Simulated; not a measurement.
**Mo2C3: what a guessed cell relaxes into**

Where does this trial cell of Mo2C3 go when cell and atoms are let free?

Method: DFT PBE, scalar-relativistic, plane waves, PAW.

## (1) The system as given

The structure is trigonal, space group P321 (No. 150). Conventional cell: a = 3.663 Å, b = 3.663 Å, c = 5.721 Å, α = 90.00°, β = 90.00°, γ = 120.00°. Mo (site symmetry 3) has 3 C at 2.00 Å as nearest neighbours. C (site symmetry 2) is surrounded by 2 C at 1.59 Å and 2 Mo at 2.00 Å.

Coordinates:

```
Mo C
1.0
     3.66280    0.00000    0.00000
    -1.83140    3.17208    0.00000
     0.00000    0.00000    5.72076
Mo C
2 3
Cartesian
  0.0000 2.1147 1.4302
  1.8314 1.0574 4.2906
  0.4578 0.7930 0.0000
  2.7471 0.0000 0.0000
  -1.3735 2.3791 0.0000
```

A structure generator made this guess: species swapped into a database cell of Ce2O3 (P321, No. 150), with Mo on the Ce sites and C on the O sites. The dimensions are guesses.

## (2) The guess as it stands, on a coarse mesh

File input.yaml:

```yaml
crystal:
  lattice:
    - [3.662799, 0.0, 0.0]
    - [-1.8313995, 3.17207698, 0.0]
    - [0.0, 0.0, 5.72076238]
  atoms:
    - { symbol: Mo, position: [0.33333333, 0.66666667, 0.25] }
    - { symbol: Mo, position: [0.66666667, 0.33333333, 0.75] }
    - { symbol: C, position: [0.24999999, 0.24999999, 0.0] }
    - { symbol: C, position: [0.75000001, 0.0, 0.0] }
    - { symbol: C, position: [0.0, 0.75000001, 0.0] }
basis:
  ecutwfc: 420
kpoints:
  mp_grid: { grid: [6, 6, 4] }
hamiltonian:
  xc: pbe
scf:
  occupations: { method: gaussian, width: 0.1 }
  lower_state_search: "off"
output:
  forces: true
  stress: true
  eigenvalues: true
```

Command:

```bash
dft run input.yaml --threads 1 --pin off --max-ram 2560MiB --backend cpu --events-out ev --progress --plain --runs-dir out
```

The log of the run, cut to the lines that bear on the results:

```text
[...]
SCF converged after 7 iterations
Free energy (F): -10655.281070 eV
[...]
E sigma→0 (E₀):  -10655.267377 eV
Entropy (-TS):   -0.027386 eV (-5.477 meV/atom)
Fermi energy:    12.273998 eV
[...]
--- Forces (eV/Å), atoms counted from 1 ---
  atom   1  Mo     0.00000000     0.00000000     3.14636704
  atom   2  Mo    -0.00000000    -0.00000000    -3.14636704
  atom   3  C     -1.08714068    -1.88298288    -0.00000000
  atom   4  C      2.17428135    -0.00000000     0.00000000
  atom   5  C     -1.08714068     1.88298288    -0.00000000
[...]
--- Stress (GPa, compression-positive) ---
        1.147847       0.000000       0.000000
        0.000000       1.147847       0.000000
        0.000000       0.000000       6.281424
  P = ⅓ Tr σ = 2.8590 GPa (28.590 kbar)
--- Band table (eV; the first three rows and the last of 24) ---
  k-point 0: bands = ["-48.8133", "-48.8002", "-23.0190", "-22.9538", "-22.9538", "-22.9245", "-22.9245", "-22.8350", "-5.2163", "4.6729", "4.6729", "4.9113", "5.2318", "6.5768", "6.5768", "9.4677", "9.4677", "9.7725", "10.6702", "12.0276", "12.0276", "12.3426", "14.5993", "14.5993", "16.4685"]
[...]
```

Run time: 3.6 s. Hardware: 1 thread of Arm Neoverse V1, shared host; peak memory 0.33 GiB.

From the probe: pressure 2.9 GPa, largest force 3.15 eV/Å, gap on this mesh none (metal). A cheap, loose relaxation comes first.

(Part 1 of 4 ends here.)
